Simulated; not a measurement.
# triplet CSe: levels of theory compared

Aim: a comparison of 5 runs (UHF/STO-3G, U-r2SCAN/STO-3G, UBLYP/STO-3G, UCAM-B3LYP/STO-3G, UCCSDTQ/STO-3G) of triplet CSe. 

Program for the calculation: unnamed code.

56 further runs of the same task are left out: 15 that didn't finish, 41 set aside as unsound or not needed.

### 1 The system as given

CSe: 2 atoms, total charge 0, spin state triplet. SMILES of the parent species: `[C][Se]`. Geometry: a GFN2-xTB relaxation, a rough one for these elements and not checked as a minimum. That shape belongs to the parent species and isn't relaxed for this state.

Bond lengths: C1–Se2 1.654 Å.

### 2 The energy at UHF/STO-3G (run 1)

run.yaml reads:

```yaml
crystal:
  periodic: [false, false, false]
  atoms:
    - {symbol: C, position_ang: [0.000000, 0.000000, 0.000000]}
    - {symbol: Se, position_ang: [0.000000, 0.000000, 1.654260]}
basis:
  gaussian: {orbitals: STO-3G}
magnetization: {spin_polarized: true, initial_magnetization: 2}
hamiltonian: {xc: hf}
accuracy: high
```

Started as:

```sh
dft run run.yaml --threads 1 --pin off --max-ram 2610MiB --events-out events.jsonl --progress --plain --runs-dir runs
```

The log of the run:

```text
Warning: RAYON_NUM_THREADS=1 ignored (pool sized by the plan → 1); use --threads N
Functional definition: HF
  name "HF"
  exchange = exact_x
  correlation = 0
300 factors; integrals over basis functions are off by at most 9.4e-9 eV
mean field evaluation 1: about -65599.0025 eV, gradient 9.4e0 eV
mean field evaluation 2: about -65599.0461 eV, gradient 9.4e0 eV
mean field evaluation 4: about -65600.0852 eV, gradient 2.6e0 eV
mean field evaluation 8: about -65600.8955 eV, gradient 8.7e-1 eV
mean field evaluation 16: about -65600.9437 eV, gradient 7.2e-5 eV
mean field evaluation 32: about -65599.9023 eV, gradient 4.8e0 eV
mean field -65600.94369630 eV, -2410.7902149224 hartree, gradient 5.2e-8 eV, S^2 2.538601; 3 other end points of the search recorded, 0 dependent functions left out
reference -65600.94369630 eV, -2410.7902149224 hartree; 21, 19 occupied and 2, 4 virtual orbitals, 300 factors
Total energy: -65600.94369630 eV, -2410.7902149224 hartree
```

Wall time 0.32 s (1 thread of Intel Xeon Platinum 8488C (Sapphire Rapids), shared host).

### 3 A single-point energy at U-r2SCAN/STO-3G (run 2)

input.yaml reads:

```yaml
crystal:
  periodic: [false, false, false]
  atoms:
    - symbol: C
      position_ang: [0.000000, 0.000000, 0.000000]
    - symbol: Se
      position_ang: [0.000000, 0.000000, 1.654260]
basis:
  gaussian:
    orbitals: STO-3G
magnetization:
  spin_polarized: true
  initial_magnetization: 2
hamiltonian:
  xc: {name: r2SCAN}
accuracy: high
```

Started as:

```sh
dft run input.yaml --threads 1 --pin off --max-ram 2610MiB --events-out events.jsonl --progress --plain --runs-dir runs
```

The log of the run:

```text
Warning: RAYON_NUM_THREADS=1 ignored (pool sized by the plan → 1); use --threads N
Functional definition: r2SCAN
  name "r2SCAN"
  parameter k0 = 0.174
  parameter k1 = 0.065
  parameter a1 = 4.9479
  exchange = r2scan_x(k0 = k0, k1 = k1, a1 = a1)
  correlation = r2scan_c
300 factors; integrals over basis functions are off by at most 9.4e-9 eV
mean field evaluation 1: about -65643.2625 eV, gradient 4.5e0 eV
mean field evaluation 2: about -65643.1167 eV, gradient 8.3e0 eV
mean field evaluation 4: about -65643.7098 eV, gradient 4.2e-1 eV
mean field evaluation 8: about -65643.6910 eV, gradient 1.8e-2 eV
mean field evaluation 16: about -65643.6910 eV, gradient 2.4e-7 eV
mean field -65643.69100812 eV, -2412.3611496567 hartree, gradient 2.2e-8 eV, S^2 2.065767; 1 other end points of the search recorded, 0 dependent functions left out
reference -65643.69100853 eV, -2412.3611496716 hartree; 21, 19 occupied and 2, 4 virtual orbitals, 300 factors
Total energy: -65643.69100853 eV, -2412.3611496716 hartree
```

It took 3.6 s on 1 thread of Intel Xeon Platinum 8488C (Sapphire Rapids), shared host; peak memory 0.19 GiB.

### 4 A single-point energy at UBLYP/STO-3G (run 3)

in.yaml reads:

```yaml
crystal:
  periodic: [false, false, false]
  atoms:
    - {symbol: C, position_ang: [0.000000, 0.000000, 0.000000]}
    - {symbol: Se, position_ang: [0.000000, 0.000000, 1.654260]}
basis:
  gaussian: {orbitals: STO-3G}
magnetization: {spin_polarized: true, initial_magnetization: 2}
hamiltonian: {xc: {name: BLYP}}
accuracy: high
```

Started as:

```sh
dft run in.yaml --threads 1 --pin off --max-ram 2610MiB --events-out events.jsonl --progress --plain --runs-dir runs
```

The log of the run:

```text
Warning: RAYON_NUM_THREADS=1 ignored (pool sized by the plan → 1); use --threads N
Functional definition: BLYP
  name "BLYP"
  parameter beta = 0.0042
  parameter a = 0.04918
  parameter b = 0.132
  parameter c = 0.2533
  parameter d = 0.349
  exchange = b88_x(beta = beta)
  correlation = lyp_c(a = a, b = b, c = c, d = d)
300 factors; integrals over basis functions are off by at most 9.4e-9 eV
mean field evaluation 1: about -65637.7855 eV, gradient 5.9e0 eV
mean field evaluation 2: about -65636.2844 eV, gradient 1.5e1 eV
mean field evaluation 4: about -65638.1987 eV, gradient 3.2e-1 eV
mean field evaluation 8: about -65638.1865 eV, gradient 2.1e-3 eV
mean field evaluation 16: about -65638.1740 eV, gradient 1.3e0 eV
mean field evaluation 32: about -65634.6620 eV, gradient 1.3e1 eV
mean field evaluation 64: about -65637.4754 eV, gradient 2.4e0 eV
mean field -65638.18651985 eV, -2412.1588634437 hartree, gradient 1.4e-8 eV, S^2 2.020098; 8 other end points of the search recorded, 0 dependent functions left out
reference -65638.18654704 eV, -2412.1588644431 hartree; 21, 19 occupied and 2, 4 virtual orbitals, 300 factors
Total energy: -65638.18654704 eV, -2412.1588644431 hartree
```

Wall time 2.5 s (1 thread of Intel Xeon Platinum 8488C (Sapphire Rapids), shared host); peak memory 0.12 GiB.

Run 4 isn't shown in full; the table further down has it.

### 5 The energy at UCCSDTQ/STO-3G (run 5)

molecule.yaml reads:

```yaml
crystal:
  periodic: [false, false, false]
  atoms:
    - {symbol: C, position_ang: [0.000000, 0.000000, 0.000000]}
    - {symbol: Se, position_ang: [0.000000, 0.000000, 1.654260]}
basis:
  gaussian:
    orbitals: STO-3G
magnetization:
  spin_polarized: true
  initial_magnetization: 2
correlation:
  method: ccsdtq
  frozen_orbitals: {C: 1, Se: 9}
accuracy: high
scf:
  omitted_lower_state_checks: [cluster_reference, increment]
```

Started as:

```sh
dft run molecule.yaml --threads 1 --pin off --max-ram 2610MiB --events-out events.jsonl --progress --plain --runs-dir runs
```

The log of the run:

```text
Warning: RAYON_NUM_THREADS=1 ignored (pool sized by the plan → 1); use --threads N
[... 14 lines left out ...]
10 core orbitals not correlated: weight in the atoms' cores, before any rotation towards them, 1.000 or more for the frozen orbitals, at most 0.000 for the correlated occupied ones
[... 42 lines left out ...]
Total energy: -65602.77567455 eV, -2410.8575388813 hartree
Checks for a lower state left out: cluster_reference, increment
```

Run time: 1.8 min. Hardware: 1 thread of Intel Xeon Platinum 8488C (Sapphire Rapids), shared host; peak memory 0.68 GiB.

### 6 The series

```tsv
run	level	frozen core orbitals	energy (Eh)	⟨S²⟩	wall time
1	UHF/STO-3G	–	-2410.790215	2.539	0.32 s
2	U-r2SCAN/STO-3G	–	-2412.361150	2.066	3.6 s
3	UBLYP/STO-3G	–	-2412.158864	2.020	2.5 s
4	UCAM-B3LYP/STO-3G	–	-2412.319727	2.056	1.2 s
5	UCCSDTQ/STO-3G	10	-2410.857539	2.539	1.8 min
```

### 7 Summary of results

| quantity | value |
| --- | --- |
| run 5: total energy | -2410.85754 Eh |
| run 5: correlation energy (10 core orbitals frozen) | -67.3 mEh |
| run 5: ⟨S²⟩ of the reference determinant | 2.539 |
| run 5: T1 diagnostic | 0.053 |

What this shows: Totals of different functionals can't be ranked against each other. In runs 1, 2, 3, 4, 5 the basis is minimal, so the values are rough. Spin contamination of the reference: run 1 ⟨S²⟩ = 2.54, run 5 ⟨S²⟩ = 2.54. All runs together took 1.9 min, the longest 1.8 min.
